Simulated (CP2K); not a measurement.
# GFN2-xTB run of GaHSF (SMILES [F][Ga][SH])

Aim: the vertical electron affinity of GaHSF at GFN2-xTB, from 2 runs. 

Program for the calculation: CP2K 2026.2.

1 further run of the same task is left out (set aside as unsound or not needed).

### 1 The structure to begin with

GaHSF: 4 atoms, total charge 0, spin state doublet. SMILES: `[F][Ga][SH]`. Geometry: a GFN2-xTB relaxation, a rough one for these elements and not checked as a minimum.

Bond lengths: F1–Ga2 1.805 Å, Ga2–S3 2.394 Å, S3–H4 1.329 Å. Angles: F1–Ga2–S3 107.3°, Ga2–S3–H4 87.9°.

### 2 A single-point energy at GFN2-xTB

File job.inp:

```
&GLOBAL
  PROJECT job
  RUN_TYPE ENERGY
  PRINT_LEVEL MEDIUM
&END GLOBAL

&FORCE_EVAL
  METHOD QS
  &DFT
    MULTIPLICITY 2
    UKS T
    &QS
      METHOD XTB
      EPS_DEFAULT 1.0E-10
      &XTB
        GFN_TYPE TBLITE
        &TBLITE
          METHOD GFN2
        &END TBLITE
        CHECK_ATOMIC_CHARGES F
      &END XTB
    &END QS
    &POISSON
      PERIODIC NONE
      POISSON_SOLVER ANALYTIC
    &END POISSON
    &SCF
      SCF_GUESS ATOMIC
      EPS_SCF 1.0E-06
      MAX_SCF 150
      ADDED_MOS 8
      &DIAGONALIZATION
        ALGORITHM STANDARD
      &END DIAGONALIZATION
      &MIXING
        METHOD DIRECT_P_MIXING
        ALPHA 0.4
      &END MIXING
      &SMEAR ON
        METHOD FERMI_DIRAC
        ELECTRONIC_TEMPERATURE [K] 300
      &END SMEAR
    &END SCF
    &PRINT
      &MOMENTS
        PERIODIC F
        REFERENCE COM
        MAX_MOMENT 1
      &END MOMENTS
      &MO ON
        ENERGIES T
        OCCUPATION_NUMBERS T
        NDIGITS 6
        &EACH
          QS_SCF 0
        &END EACH
        ADD_LAST NUMERIC
      &END MO
      &HIRSHFELD OFF
      &END HIRSHFELD
    &END PRINT
  &END DFT
  &SUBSYS
    &CELL
      ABC 9.9 8.7 11.3
      PERIODIC NONE
    &END CELL
    &COORD
      F      5.285910     4.079535     7.318060
      Ga     3.993310     4.715895     6.230550
      S      4.783520     4.493645     3.981940
      H      5.906690     3.984105     4.477930
    &END COORD
  &END SUBSYS
&END FORCE_EVAL
```

Run with:

```sh
OMP_NUM_THREADS=1 cp2k.psmp job.inp > job.out
```

Output:

```text
CP2K| version string:                                       CP2K version 2026.2
[...]
 GLOBAL| Method name                                                        CP2K
[...]
 GLOBAL| Run type                                                         ENERGY
[...]
                             - Atoms:                                          4
[...]
                             - Spherical basis functions:                     23
[...]
 Number of electrons:                                                          9
[...]
  *** SCF run converged in    14 steps ***
[...]
  Fermi energy:                                                -0.38864905807161
[...]
 TB_DIPOLE| Moment [Debye]         -1.07541047       0.54824498      -0.94456587
 TB_DIPOLE| Derivative [a.u.]       0.00000000       0.00000000       0.00000000
[...]
 ENERGY| Total FORCE_EVAL ( QS ) energy [hartree]             -9.772920692052502
[...]
```

Run time: 0.95 s. Hardware: 1 thread of Intel Xeon at 2.60GHz (Ice Lake), shared host; peak memory 0.19 GiB.

### 3 The singlet anion, same level

File gas.inp:

```
&GLOBAL
 PROJECT gas
 RUN_TYPE ENERGY
 PRINT_LEVEL MEDIUM
&END

&FORCE_EVAL
 METHOD Quickstep
 &DFT
  CHARGE -1
  &QS
   METHOD XTB
   EPS_DEFAULT 1.0E-10
   &XTB
    GFN_TYPE TBLITE
    &TBLITE
     METHOD GFN2
    &END
    CHECK_ATOMIC_CHARGES F
   &END
  &END
  &POISSON
   PERIODIC NONE
   POISSON_SOLVER ANALYTIC
  &END
  &SCF
   SCF_GUESS ATOMIC
   EPS_SCF 1.0E-06
   MAX_SCF 150
   ADDED_MOS 8
   &DIAGONALIZATION
    ALGORITHM STANDARD
   &END
   &MIXING
    METHOD DIRECT_P_MIXING
    ALPHA 0.4
   &END
   &SMEAR ON
    METHOD FERMI_DIRAC
    ELECTRONIC_TEMPERATURE [K] 300
   &END
  &END
  &PRINT
   &MOMENTS
    PERIODIC F
    REFERENCE COM
    MAX_MOMENT 1
   &END
   &MO ON
    ENERGIES T
    OCCUPATION_NUMBERS T
    NDIGITS 6
    &EACH
     QS_SCF 0
    &END
    ADD_LAST NUMERIC
   &END
   &HIRSHFELD OFF
   &END
  &END
 &END
 &SUBSYS
  &CELL
   ABC 9.9 8.7 11.3
   PERIODIC NONE
  &END
  &COORD
   F      5.285910     4.079535     7.318060
   Ga     3.993310     4.715895     6.230550
   S      4.783520     4.493645     3.981940
   H      5.906690     3.984105     4.477930
  &END
 &END
&END
```

Run with:

```sh
OMP_NUM_THREADS=1 cp2k.psmp -i gas.inp -o gas.out
```

Output:

```text
CP2K| version string:                                       CP2K version 2026.2
[...]
 GLOBAL| Method name                                                        CP2K
[...]
 GLOBAL| Run type                                                         ENERGY
[...]
                             - Atoms:                                          4
[...]
                             - Spherical basis functions:                     23
[...]
 Number of electrons:                                                         18
[...]
  *** SCF run converged in    11 steps ***
[...]
  Fermi energy:                                                 0.00040900388757
[...]
 TB_DIPOLE| Moment [Debye]         -2.01599812       0.79049758       2.03280236
 TB_DIPOLE| Derivative [a.u.]       0.00000000       0.00000000       0.00000000
[...]
 ENERGY| Total FORCE_EVAL ( QS ) energy [hartree]            -10.033359722656877
[...]
```

Wall time 0.87 s (1 thread of Intel Xeon at 2.60GHz (Ice Lake), shared host); peak memory 0.19 GiB.

### 4 Summary of results

Level: GFN2-xTB.

| quantity | value |
| --- | --- |
| doublet GaHSF: total energy | -9.77292 Eh |
| doublet GaHSF: dipole moment (from atomic charges alone) | 1.53 D |
| doublet GaHSF: HOMO energy (highest over α and β) | -10.76 eV |
| doublet GaHSF: LUMO energy (lowest over α and β) | -10.39 eV |
| singlet anion: total energy | -10.03336 Eh |
| singlet anion: HOMO energy | -3.75 eV |
| singlet anion: LUMO energy | 0.91 eV |
| singlet anion: HOMO–LUMO gap | 4.66 eV |
| vertical electron affinity (to the singlet anion) | 7.087 eV |

At fixed nuclei the extra electron is bound by 7.09 eV (684 kJ/mol). A minimal valence basis can't be trusted even for the sign of an electron affinity. No empirical shift is applied, and without it xTB methods put this difference several eV too high. The dipole (doublet GaHSF) comes from point charges on the atoms alone, without atomic dipoles, so it is partial.
